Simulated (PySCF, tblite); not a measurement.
# C₄H₁₂AlClSe, a complex of two parts: infrared bands, interaction energy, NMR shifts, core binding energies and electronic excitations

Wanted: the infrared bands, interaction energy, NMR shifts, core binding energies and electronic excitations for `[CH3][Al]([CH3])[Cl]` with `C[Se]C`.

Computed with tblite 0.8.0 and PySCF 2.14.0; each step states its level. No surroundings beyond the atoms listed, unless a continuum is named. Atoms count from 0, parts from 1.

### Step 1. Starting point

19 atoms, charge 0, multiplicity 1; geometry: rigid parts in contact. Parts: 1 = atoms 0–9, `[CH3][Al]([CH3])[Cl]`, charge 0; 2 = atoms 10–18, `C[Se]C`, charge 0.

### Step 2. Search for minima with GFN2-xTB

The job: settings as JSON, then the geometry in Å.

```
{"job": {"kind": "dock", "xc": "GFN2-xTB", "basis": "xTB"}, "charge": 0, "multiplicity": 1, "parts": [{"atoms": "0-9", "charge": 0, "multiplicity": 1}, {"atoms": "10-18", "charge": 0, "multiplicity": 1}]}
C      0.632430     1.004180     1.344961
Al     0.162048     0.370876    -0.485700
C     -0.770675    -1.337853    -0.914841
Cl     0.668372     1.577836    -2.049115
H      1.716827     1.042696     1.493315
H      0.271035     2.022949     1.520874
H      0.224014     0.373583     2.136992
H     -1.834894    -1.178272    -1.116562
H     -0.356991    -1.800115    -1.817532
H     -0.712168    -2.075879    -0.112392
C      5.184532     0.848680    -0.237158
Se     3.989088    -0.675434     0.009894
C      3.305065    -0.734663    -1.817999
H      5.926656     0.604507    -0.993838
H      4.600924     1.714969    -0.539783
H      5.672040     1.041522     0.714140
H      2.805168     0.204213    -2.044605
H      4.132735    -0.901635    -2.503233
H      2.598567    -1.557392    -1.879757
```

Method: GFN2-xTB search for minima from random contacts, gas phase.

On the command line:

```
$ OMP_NUM_THREADS=1 python cluster_run.py task.json out
```

One launch serves the whole session: the jobs run in the order shown.

Log:

```text
step      E/eV     max force
  0    -639.67701    0.282
  1    -639.67920    0.180
  2    -639.68240    0.172
  3    -639.68372    0.177
  4    -639.68687    0.168
  5    -639.68891    0.131
  6    -639.69074    0.123
  7    -639.69241    0.156
  8    -639.69496    0.182
  9    -639.69784    0.162
 10    -639.70015    0.155
 11    -639.70157    0.095
 12    -639.70246    0.068
 13    -639.70321    0.060
 14    -639.70397    0.076
 15    -639.70460    0.066
 16    -639.70510    0.065
 17    -639.70558    0.063
 18    -639.70620    0.077
 19    -639.70707    0.108
 20    -639.70815    0.108
 21    -639.70925    0.078
 22    -639.71023    0.061
 23    -639.71119    0.065
 24    -639.71246    0.101
 25    -639.71457    0.158
 26    -639.71814    0.195
 27    -639.72347    0.239
 28    -639.73155    0.277
 29    -639.74327    0.233
 30    -639.75267    0.303
 31    -639.75564    0.483
 32    -639.77105    0.418
 33    -639.78376    0.405
 34    -639.80331    0.364
 35    -639.81359    0.474
 36    -639.82983    0.423
 37    -639.84446    0.308
 38    -639.86690    0.236
 39    -639.87234    0.205
 40    -639.87915    0.200
 41    -639.88265    0.175
 42    -639.88679    0.148
 43    -639.89226    0.176
 44    -639.89884    0.177
 45    -639.90539    0.230
 46    -639.91218    0.201
 47    -639.91911    0.192
 48    -639.92630    0.205
 49    -639.93525    0.292
 50    -639.94643    0.331
 51    -639.95853    0.294
 52    -639.97253    0.392
 53    -639.98580    0.370
 54    -639.99504    0.215
 55    -640.00091    0.177
 56    -640.00519    0.189
 57    -640.00816    0.172
 58    -640.01238    0.145
 59    -640.01453    0.125
 60    -640.01669    0.101
 61    -640.01883    0.104
 62    -640.02054    0.126
 63    -640.02312    0.116
 64    -640.02517    0.099
 65    -640.02706    0.127
 66    -640.02902    0.142
 67    -640.03168    0.142
 68    -640.03406    0.111
 69    -640.03555    0.069
 70    -640.03635    0.056
 71    -640.03693    0.050
 72    -640.03745    0.047
 73    -640.03793    0.039
 74    -640.03828    0.042
 75    -640.03859    0.058
 76    -640.03899    0.059
 77    -640.03947    0.043
 78    -640.03991    0.036
 79    -640.04021    0.035
 80    -640.04044    0.043
 81    -640.04070    0.041
 82    -640.04103    0.042
 83    -640.04139    0.045
 84    -640.04178    0.064
 85    -640.04233    0.075
 86    -640.04319    0.082
 87    -640.04444    0.096
 88    -640.04595    0.098
 89    -640.04747    0.112
 90    -640.04896    0.127
 91    -640.05039    0.107
 92    -640.05151    0.078
 93    -640.05220    0.072
 94    -640.05255    0.055
 95    -640.05282    0.049
 96    -640.05301    0.039
 97    -640.05320    0.023
 98    -640.05327    0.022
 99    -640.05336    0.018
100    -640.05341    0.021
101    -640.05348    0.018
102    -640.05356    0.017
103    -640.05365    0.021
104    -640.05376    0.026
105    -640.05388    0.033
106    -640.05401    0.036
107    -640.05416    0.040
108    -640.05429    0.032
109    -640.05438    0.023
110    -640.05445    0.022
111    -640.05451    0.017
112    -640.05456    0.015

distinct minima (kcal/mol above the lowest): 0.00 3.11 9.68 10.58
binding energy -12.114 kcal/mol
```

Along the way:

| step | energy from step 0 (eV) | largest force (eV/Å) |
| --- | --- | --- |
| 0 | 0.0000 | 0.2828 |
| 4 | -0.0099 | 0.1684 |
| 8 | -0.0180 | 0.1820 |
| 12 | -0.0254 | 0.0676 |
| 16 | -0.0281 | 0.0654 |
| 20 | -0.0311 | 0.1083 |
| 24 | -0.0354 | 0.1007 |
| 28 | -0.0545 | 0.2761 |
| 32 | -0.0940 | 0.4176 |
| 36 | -0.1528 | 0.4222 |
| 40 | -0.2021 | 0.2006 |
| 44 | -0.2218 | 0.1772 |
| 48 | -0.2493 | 0.2043 |
| 52 | -0.2955 | 0.3922 |
| 56 | -0.3282 | 0.1890 |
| 60 | -0.3397 | 0.1005 |
| 64 | -0.3482 | 0.0988 |
| 68 | -0.3570 | 0.1104 |
| 72 | -0.3604 | 0.0466 |
| 76 | -0.3620 | 0.0592 |
| 80 | -0.3634 | 0.0435 |
| 84 | -0.3648 | 0.0632 |
| 88 | -0.3689 | 0.0988 |
| 92 | -0.3745 | 0.0774 |
| 96 | -0.3760 | 0.0395 |
| 100 | -0.3764 | 0.0209 |
| 104 | -0.3768 | 0.0257 |
| 108 | -0.3773 | 0.0313 |
| 112 | -0.3776 | 0.0147 |

Distances of close pairs at the start and the end, largest changes first:

| bond | before (Å) | after (Å) | change (Å) |
| --- | --- | --- | --- |
| Al1–Se11 | 3.998 | 2.773 | -1.226 |
| Al1–Cl3 | 2.039 | 2.060 | +0.021 |
| Se11–C12 | 1.953 | 1.944 | -0.008 |
| C10–Se11 | 1.953 | 1.946 | -0.007 |
| Al1–C2 | 1.993 | 2.000 | +0.007 |
| C0–Al1 | 1.993 | 1.998 | +0.004 |
| C2–H9 | 1.092 | 1.096 | +0.004 |
| C0–H4 | 1.095 | 1.097 | +0.002 |

Contacts between the parts in the structure taken on (a selection, picked against the atoms' radii; other short pairs can be missing):

| atoms | distance (Å) | kind (by distance and angle) | angle (°) |
| --- | --- | --- | --- |
| Al1···Se11 | 2.77 | coordination | – |

Minima and a leading contact of each: 0.00 kcal/mol, Al1···Se11 2.77 Å (coordination); 3.11 kcal/mol, Al1···Se11 2.82 Å (coordination); 9.68 kcal/mol, Al1···H18 2.54 Å (inside the van der Waals sum); 10.58 kcal/mol, Cl3···H13 2.83 Å (inside the van der Waals sum).

### Step 3. Infrared spectrum: GFN2-xTB

The job: settings as JSON, then the geometry in Å.

```
{"job": {"kind": "ir", "xc": "GFN2-xTB", "basis": "xTB"}, "charge": 0, "multiplicity": 1, "parts": [{"atoms": "0-9", "charge": 0, "multiplicity": 1}, {"atoms": "10-18", "charge": 0, "multiplicity": 1}]}
C      0.862007     1.154190     1.546548
Al     0.778684     0.515430    -0.344429
C     -0.204694    -1.123606    -0.932991
Cl     1.206550     1.902215    -1.806716
H      1.865817     1.456144     1.869861
H      0.217550     2.020613     1.729620
H      0.535394     0.377549     2.243528
H     -1.283122    -1.015023    -0.777575
H     -0.082182    -1.375161    -1.992706
H      0.091174    -2.010073    -0.360590
C      4.316161     0.809203    -0.181370
Se     3.218117    -0.796824    -0.219209
C      3.282642    -1.115245    -2.136044
H      5.262966     0.600111    -0.674602
H      3.785711     1.616163    -0.682974
H      4.491391     1.068827     0.859683
H      2.783877    -0.295788    -2.650049
H      4.321777    -1.193759    -2.447702
H      2.764955    -2.050199    -2.334621
```

Method: GFN2-xTB harmonic vibrations, gas phase.

Log:

```text
mode    cm-1     km/mol
  1     -20.4      0.10
  2      36.9      1.85
  3      80.1      0.06
  4      83.9      0.13
  5      91.2      0.33
  6     103.9      6.35
  7     110.1      0.81
  8     112.9      0.05
  9     122.4      2.78
 10     134.7      2.42
 11     144.9      2.34
 12     152.5      0.19
 13     188.0     33.76
 14     212.3      0.64
 15     437.6      9.63
 16     508.6      5.17
 17     525.7     10.84
 18     552.9      4.49
 19     574.1      6.53
 20     581.4     19.23
 21     595.7    210.43
 22     641.9    320.74
 23     674.4    148.01
 24     828.0      1.79
 25     869.8      0.45
 26     895.4     40.95
 27     916.6     53.01
 28    1278.4      0.62
 29    1282.4     14.93
 30    1329.0     17.92
 31    1332.0      7.23
 32    1413.0      3.48
 33    1421.9      0.35
 34    1422.5      1.08
 35    1428.7      4.21
 36    1462.0      1.68
 37    1464.7      1.42
 38    1469.7      0.35
 39    1475.7      0.17
 40    2906.6     40.67
 41    2918.1     50.48
 42    2918.7     40.71
 43    2931.1     53.09
 44    2939.4     13.83
 45    2952.6     27.25
 46    2991.8      6.37
 47    2993.1      6.63
 48    3008.5      0.28
 49    3009.8      8.01
 50    3024.4      4.35
 51    3029.7      3.91
```

The strongest bands and the atoms that carry them:

| cm⁻¹ | km/mol | atoms |
| --- | --- | --- |
| 596 | 210.4 | H7 20 %, H5 18 %, H4 14 %, H9 11 % |
| 642 | 320.7 | Al1 36 %, H6 14 %, H9 12 %, C2 12 % |
| 674 | 148.0 | Al1 47 %, C0 20 %, C2 18 % |
| 917 | 53.0 | H18 24 %, H15 24 % |
| 2918 | 50.5 | H8 80 %, H7 11 % |
| 2931 | 53.1 | H5 80 % |

Strongest bands of the parts alone (cm⁻¹, km/mol): part 1: 618 (88), 670 (391), 684 (154); part 2: 576 (37), 919 (53), 3010 (28). Tight-binding stretches of bonds to Ge, As and heavier atoms can be hundreds of cm⁻¹ off.

On forming the cluster at 298.15 K and 1 atm (harmonic, kcal/mol): zero-point energy +0.60, all enthalpy terms beyond the electronic energy +0.46, −TΔS +12.75. 1 imaginary mode is left out of these sums, so they are rough.

### Step 4. Counterpoise and decomposition: PBE0-D3(BJ)/def2-SVP

The job, as its differences from that of step 3:

```diff
@@ -1,2 +1,2 @@
-{"job": {"kind": "ir", "xc": "GFN2-xTB", "basis": "xTB"}, "charge": 0, "multiplicity": 1, "parts": [{"atoms": "0-9", "charge": 0, "multiplicity": 1}, {"atoms": "10-18", "charge": 0, "multiplicity": 1}]}
+{"job": {"kind": "inter", "xc": "PBE0", "basis": "def2-SVP", "disp": "d3bj", "pairs": false}, "charge": 0, "multiplicity": 1, "parts": [{"atoms": "0-9", "charge": 0, "multiplicity": 1}, {"atoms": "10-18", "charge": 0, "multiplicity": 1}]}
 C      0.862007     1.154190     1.546548
```

With the program's defaults for keys left out, this is: PBE0-D3(BJ)/def2-SVP interaction energy, counterpoise and uncorrected, gas phase.

Log:

```text
part 1, own basis, geometry of the cluster
coarse grid: 9144 points
cycle   1  E = -781.7370782479  dE = -2.959e-02  |g| = 4.806e-01  |ddm| = 2.952e+00
cycle   2  E = -781.7274023284  dE =  9.676e-03  |g| = 5.154e-01  |ddm| = 1.050e+00
cycle   3  E = -781.8016498626  dE = -7.425e-02  |g| = 2.722e-02  |ddm| = 5.385e-01
cycle   4  E = -781.8018264385  dE = -1.766e-04  |g| = 1.170e-02  |ddm| = 4.908e-02
cycle   5  E = -781.8018628261  dE = -3.639e-05  |g| = 2.003e-03  |ddm| = 1.616e-02
cycle   6  E = -781.8018640156  dE = -1.190e-06  |g| = 3.663e-04  |ddm| = 2.996e-03
final grid: 78288 points
cycle   7  E = -781.8901205443  dE = -1.216e-05  |g| = 6.316e-03  |ddm| = 1.612e-02
cycle   8  E = -781.8901177929  dE =  2.751e-06  |g| = 7.072e-03  |ddm| = 1.243e-02
cycle   9  E = -781.8901311229  dE = -1.333e-05  |g| = 3.889e-04  |ddm| = 6.581e-03
cycle  10  E = -781.8901311639  dE = -4.094e-08  |g| = 4.285e-05  |ddm| = 5.569e-04
cycle  11  E = -781.8901311643  dE = -3.940e-10  |g| = 2.254e-05  |ddm| = 8.696e-05
converged SCF energy = -781.8901311643

part 2, own basis, geometry of the cluster
coarse grid: 32528 points
cycle   1  E = -2480.6191121001  dE = -8.932e-01  |g| = 2.230e-01  |ddm| = 2.877e+00
cycle   2  E = -2480.6229119553  dE = -3.800e-03  |g| = 1.969e-01  |ddm| = 5.129e-01
cycle   3  E = -2480.6324574186  dE = -9.545e-03  |g| = 3.824e-02  |ddm| = 1.944e-01
cycle   4  E = -2480.6328855281  dE = -4.281e-04  |g| = 9.389e-03  |ddm| = 6.026e-02
cycle   5  E = -2480.6329097734  dE = -2.425e-05  |g| = 3.019e-03  |ddm| = 1.670e-02
cycle   6  E = -2480.6329108049  dE = -1.032e-06  |g| = 3.232e-04  |ddm| = 2.382e-03
final grid: 67728 points
cycle   7  E = -2480.6329021183  dE = -2.253e-08  |g| = 2.584e-04  |ddm| = 8.289e-04
cycle   8  E = -2480.6329021194  dE = -1.105e-09  |g| = 2.343e-04  |ddm| = 4.282e-04
cycle   9  E = -2480.6329021306  dE = -1.124e-08  |g| = 3.815e-05  |ddm| = 2.188e-04
cycle  10  E = -2480.6329021310  dE = -3.483e-10  |g| = 4.530e-06  |ddm| = 3.513e-05
converged SCF energy = -2480.6329021310

part 1, own basis, relaxed alone
coarse grid: 9144 points
cycle   1  E = -781.7387842997  dE = -8.770e-03  |g| = 4.794e-01  |ddm| = 2.957e+00
cycle   2  E = -781.7302444110  dE =  8.540e-03  |g| = 5.094e-01  |ddm| = 1.032e+00
cycle   3  E = -781.8022555150  dE = -7.201e-02  |g| = 2.772e-02  |ddm| = 5.266e-01
cycle   4  E = -781.8024401614  dE = -1.846e-04  |g| = 1.139e-02  |ddm| = 4.980e-02
cycle   5  E = -781.8024744631  dE = -3.430e-05  |g| = 1.931e-03  |ddm| = 1.581e-02
cycle   6  E = -781.8024755577  dE = -1.095e-06  |g| = 3.572e-04  |ddm| = 2.887e-03
final grid: 78288 points
cycle   7  E = -781.8919383614  dE = -1.133e-05  |g| = 6.156e-03  |ddm| = 1.487e-02
cycle   8  E = -781.8919355873  dE =  2.774e-06  |g| = 6.951e-03  |ddm| = 1.205e-02
cycle   9  E = -781.8919484641  dE = -1.288e-05  |g| = 3.331e-04  |ddm| = 6.399e-03
cycle  10  E = -781.8919484943  dE = -3.027e-08  |g| = 4.040e-05  |ddm| = 4.988e-04
cycle  11  E = -781.8919484947  dE = -3.624e-10  |g| = 1.983e-05  |ddm| = 7.779e-05
converged SCF energy = -781.8919484947

part 2, own basis, relaxed alone
coarse grid: 32528 points
cycle   1  E = -2480.6194013507  dE = -9.043e-01  |g| = 2.222e-01  |ddm| = 2.873e+00
cycle   2  E = -2480.6230262349  dE = -3.625e-03  |g| = 1.972e-01  |ddm| = 5.055e-01
cycle   3  E = -2480.6325708148  dE = -9.545e-03  |g| = 3.872e-02  |ddm| = 1.938e-01
cycle   4  E = -2480.6330122945  dE = -4.415e-04  |g| = 9.534e-03  |ddm| = 6.128e-02
cycle   5  E = -2480.6330373057  dE = -2.501e-05  |g| = 3.024e-03  |ddm| = 1.685e-02
cycle   6  E = -2480.6330383394  dE = -1.034e-06  |g| = 3.216e-04  |ddm| = 2.358e-03
final grid: 67728 points
cycle   7  E = -2480.6330331352  dE = -1.454e-08  |g| = 2.639e-04  |ddm| = 7.410e-04
cycle   8  E = -2480.6330331349  dE =  3.092e-10  |g| = 2.489e-04  |ddm| = 4.386e-04
cycle   9  E = -2480.6330331479  dE = -1.296e-08  |g| = 4.062e-05  |ddm| = 2.306e-04
cycle  10  E = -2480.6330331482  dE = -3.706e-10  |g| = 4.140e-06  |ddm| = 3.686e-05
converged SCF energy = -2480.6330331482

cluster
final grid: 146008 points
cycle   1  E = -3262.5505039360  dE = -3.041e-02  |g| = 9.910e-02  |ddm| = 9.466e-01
cycle   2  E = -3262.5512818176  dE = -7.779e-04  |g| = 9.125e-02  |ddm| = 3.199e-01
cycle   3  E = -3262.5539253983  dE = -2.644e-03  |g| = 8.146e-03  |ddm| = 1.495e-01
cycle   4  E = -3262.5539424304  dE = -1.703e-05  |g| = 3.949e-03  |ddm| = 1.558e-02
cycle   5  E = -3262.5539467788  dE = -4.348e-06  |g| = 1.262e-03  |ddm| = 6.432e-03
cycle   6  E = -3262.5539471955  dE = -4.168e-07  |g| = 2.242e-04  |ddm| = 1.521e-03
cycle   7  E = -3262.5539472080  dE = -1.247e-08  |g| = 5.454e-05  |ddm| = 3.435e-04
cycle   8  E = -3262.5539472088  dE = -7.622e-10  |g| = 1.782e-05  |ddm| = 8.125e-05
converged SCF energy = -3262.5539472088

part 1 in the basis of the cluster
final grid: 146008 points
cycle   1  E = -781.8932329292  dE = -3.106e-03  |g| = 8.023e-03  |ddm| = 4.125e-01
cycle   2  E = -781.8932524193  dE = -1.949e-05  |g| = 5.744e-03  |ddm| = 3.204e-02
cycle   3  E = -781.8932613809  dE = -8.962e-06  |g| = 1.160e-03  |ddm| = 1.011e-02
cycle   4  E = -781.8932617707  dE = -3.898e-07  |g| = 3.665e-04  |ddm| = 2.318e-03
cycle   5  E = -781.8932618089  dE = -3.820e-08  |g| = 5.888e-05  |ddm| = 4.951e-04
cycle   6  E = -781.8932618098  dE = -8.607e-10  |g| = 1.665e-05  |ddm| = 7.528e-05
converged SCF energy = -781.8932618098

part 2 in the basis of the cluster
final grid: 146008 points
cycle   1  E = -2480.6348356083  dE = -1.943e-03  |g| = 6.041e-03  |ddm| = 2.271e-01
cycle   2  E = -2480.6348625799  dE = -2.697e-05  |g| = 4.019e-03  |ddm| = 2.859e-02
cycle   3  E = -2480.6348655655  dE = -2.986e-06  |g| = 1.336e-03  |ddm| = 6.510e-03
cycle   4  E = -2480.6348659097  dE = -3.442e-07  |g| = 3.379e-04  |ddm| = 2.522e-03
cycle   5  E = -2480.6348659403  dE = -3.057e-08  |g| = 8.658e-05  |ddm| = 4.257e-04
cycle   6  E = -2480.6348659426  dE = -2.299e-09  |g| = 1.447e-05  |ddm| = 1.570e-04
cycle   7  E = -2480.6348659427  dE = -8.322e-11  |g| = 2.522e-06  |ddm| = 3.251e-05
converged SCF energy = -2480.6348659427

Interaction energy (kcal/mol)
  counterpoise      -20.927
  uncorrected       -24.133
  dispersion part    -4.725
  deformation         1.234
  binding           -19.693

Decomposition of the uncorrected value (kcal/mol)
  electrostatic     -28.339
  Pauli              30.175
  orbital           -21.244
  dispersion         -4.725

Charge of each part in the cluster: -0.106 0.106
```

It took 37 s on 1 thread of Arm Neoverse V1, shared host; peak memory 0.59 GiB.

Contacts at this geometry (a selection, picked against the atoms' radii; other short pairs can be missing):

| atoms | distance (Å) | kind (by distance and angle) | angle (°) |
| --- | --- | --- | --- |
| Al1···Se11 | 2.77 | coordination | – |

The decomposition goes in steps from the parts' own densities: electrostatics between them unchanged, then the rise on making their orbitals orthogonal (called Pauli here; it holds the exchange-correlation between the parts too, so it can be small or negative at long range), then orbital relaxation, then the dispersion term. Charges of the parts share the cluster's density out in proportion to the parts' own densities.

The SCF energies in the log hold no dispersion term; the tabulated energies do.

The parts:

| part | SMILES | deformation (kcal/mol) | HOMO alone (eV) | charge in the cluster (e) |
| --- | --- | --- | --- | --- |
| 1 | [CH3][Al]([CH3])[Cl] | 1.15 | -7.74 | -0.106 |
| 2 | C[Se]C | 0.09 | -5.86 | 0.106 |

(Part 1 of 4 ends here.)
